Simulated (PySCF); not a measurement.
**C5HN3 (SMILES N#CC=C(C#N)C#N) at 4 levels**

We compute a comparison of 4 runs (B2PLYP/6-31G*, B3LYP/6-31G*, BHLYP/6-31G*, M06-2X/6-31G*) of C5HN3. Input form: a Python script.

Program for the calculation: PySCF 2.14.0.

2 further runs of the same task are left out: 2 set aside as unsound or not needed.

## 1. The molecule

The species is C5HN3 (9 atoms), meant as a singlet with charge 0. SMILES: `N#CC=C(C#N)C#N`. The coordinates come from a GFN2-xTB relaxation.

Bond lengths: N1–C2 1.146 Å, C2–C3 1.406 Å, C3–C4 1.351 Å, C4–C5 1.418 Å, C5–N6 1.144 Å, C4–C7 1.420 Å, C7–N8 1.144 Å, C3–H9 1.083 Å. Angles: N1–C2–C3 179.1°, C2–C3–C4 122.5°, C3–C4–C5 121.6°, C3–C4–C7 122.8°, C5–C4–C7 115.6°, C4–C5–N6 179.7°, C4–C7–N8 179.1°, C2–C3–H9 116.6°, C4–C3–H9 120.9°.

## 2. The energy at B2PLYP/6-31G(d) (spherical functions) (run 1)

run.py

```python
# N#CC=C(C#N)C#N
from pyscf import gto, dft, mp

molecule = gto.Mole()
molecule.atom = [
    ('N', (1.573350, -2.244400, 1.168220)),
    ('C', (1.279390, -1.228430, 0.726260)),
    ('C', (0.940960, 0.023840, 0.184490)),
    ('C', (-0.318270, 0.334860, -0.192920)),
    ('C', (-0.638250, 1.604890, -0.737370)),
    ('N', (-0.890530, 2.631650, -1.174970)),
    ('C', (-1.403280, -0.572750, -0.074080)),
    ('N', (-2.288870, -1.290940, 0.019000)),
    ('H', (1.745490, 0.741280, 0.081370)),
]
molecule.verbose = 4
molecule.basis = '6-31g*'
molecule.max_memory = 1860
molecule.build()

mf = dft.RKS(molecule, xc='0.53*HF + 0.47*B88, 0.73*LYP')
mf.conv_tol = 1e-10
mf.grids.level = 5
mf.kernel()
if not mf.converged:
    mf = mf.newton().run(mf.mo_coeff, mf.mo_occ)

pt = mp.MP2(mf, frozen=8).run()
e_tot = mf.e_tot + 0.27 * pt.e_corr
print('PT2 part  %.8f' % (0.27 * pt.e_corr))
print(f'total energy: {e_tot:.8f} hartree')
```

The run is started by

```
$ OMP_NUM_THREADS=1 python run.py
```

The program printed:

```text
PySCF version 2.14.0

[... 83 lines left out ...]
converged SCF energy = -354.589734722214
[... 1 line left out ...]
******** <class 'pyscf.mp.mp2.RMP2'> ********
nocc = 18, nmo = 106
frozen orbitals 8
E(RMP2) = -355.939007979966  E_corr = -1.34927325775186
E(SCS-RMP2) = -355.891257027844  E_corr = -1.30152230562974
E_corr(same-spin) = -0.366468004237482
E_corr(oppo-spin) = -0.982805253514374
PT2 part  -0.36430378
total energy: -354.95403850 hartree
```

Run time: 36 s. Hardware: 1 thread of Intel Xeon at 2.70GHz, shared host; peak memory 0.63 GiB.

## 3. The energy at B3LYP/6-31G(d) (spherical functions) (run 2)

job.py

```python
from pyscf import gto, dft

mol = gto.M(
    atom='''
N        1.573350      -2.244400       1.168220
C        1.279390      -1.228430       0.726260
C        0.940960       0.023840       0.184490
C       -0.318270       0.334860      -0.192920
C       -0.638250       1.604890      -0.737370
N       -0.890530       2.631650      -1.174970
C       -1.403280      -0.572750      -0.074080
N       -2.288870      -1.290940       0.019000
H        1.745490       0.741280       0.081370
''',
    verbose=3,
    max_memory=1860,
    basis='6-31g*',
    spin=0,
)

mf = dft.RKS(mol, xc='b3lyp')
mf.conv_tol = 1e-10
mf.grids.level = 5
mf.kernel()
if not mf.converged:
    mf = mf.newton().run(mf.mo_coeff, mf.mo_occ)

e_tot = mf.e_tot
print('E(%s) = %.9f' % ('B3LYP', e_tot))
```

The run is started by

```
$ OMP_NUM_THREADS=1 python job.py
```

The program printed:

```text
converged SCF energy = -355.282633852102
E(B3LYP) = -355.282633852
```

Run time: 46 s. Hardware: 1 thread of Intel Xeon at 2.70GHz, shared host; peak memory 0.62 GiB.

Run 3 isn't shown in full; the table further down has it.

## 4. A single-point energy at M06-2X/6-31G(d) (spherical functions) (run 4)

job.py

```python
from pyscf import gto, dft

mol = gto.M(
    atom=[
    ('N', (1.573350, -2.244400, 1.168220)),
    ('C', (1.279390, -1.228430, 0.726260)),
    ('C', (0.940960, 0.023840, 0.184490)),
    ('C', (-0.318270, 0.334860, -0.192920)),
    ('C', (-0.638250, 1.604890, -0.737370)),
    ('N', (-0.890530, 2.631650, -1.174970)),
    ('C', (-1.403280, -0.572750, -0.074080)),
    ('N', (-2.288870, -1.290940, 0.019000)),
    ('H', (1.745490, 0.741280, 0.081370)),
],
    max_memory=1860,
    verbose=3,
    basis='6-31g*',
    charge=0,
)

calc0 = dft.RKS(mol, xc='m06-2x')
calc0.conv_tol = 1e-10
calc0.grids.level = 5
calc0.kernel()
if not calc0.converged:
    calc0 = calc0.newton().run(calc0.mo_coeff, calc0.mo_occ)

energy = calc0.e_tot
print('Final energy', energy)
```

The run is started by

```
$ OMP_NUM_THREADS=1 python job.py
```

The program printed:

```text
converged SCF energy = -355.15237140412
Final energy -355.15237140411983
```

Wall time 76 s (1 thread of Intel Xeon at 2.70GHz, shared host); peak memory 0.69 GiB.

## 5. The series

| run | level | frozen core orbitals | energy (Eh) | dipole moment (D) | HOMO energy (eV) | LUMO energy (eV) | wall time |
| --- | --- | --- | --- | --- | --- | --- | --- |
| 1 | B2PLYP/6-31G* (spherical functions) | 8 | -354.954039 | 3.15 | -9.95 | -2.59 | 36 s |
| 2 | B3LYP/6-31G* (spherical functions) | – | -355.282634 | 2.97 | -8.82 | -4.02 | 46 s |
| 3 | BHLYP/6-31G* (spherical functions) | – | -355.077916 | 3.14 | -10.05 | -2.93 | 53 s |
| 4 | M06-2X/6-31G* (spherical functions) | – | -355.152371 | 3.00 | -10.24 | -3.05 | 76 s |

## 6. What came out

| quantity | value |
| --- | --- |
| run 4: total energy | -355.15237 Eh |
| run 4: dipole moment | 3.00 D |
| run 4: HOMO energy | -10.24 eV |
| run 4: LUMO energy | -3.05 eV |
| run 4: HOMO–LUMO gap | 7.19 eV |

**Reading.** The dipole moment (its size) runs from 2.97 D (B3LYP/6-31G*) to 3.15 D (B2PLYP/6-31G*). A double hybrid's value is that of its SCF part. The HOMO–LUMO gap runs from 4.80 eV (B3LYP/6-31G*) to 7.35 eV (B2PLYP/6-31G*). Totals of different functionals can't be ranked against each other. All runs together took 3.5 min, the longest 76 s.
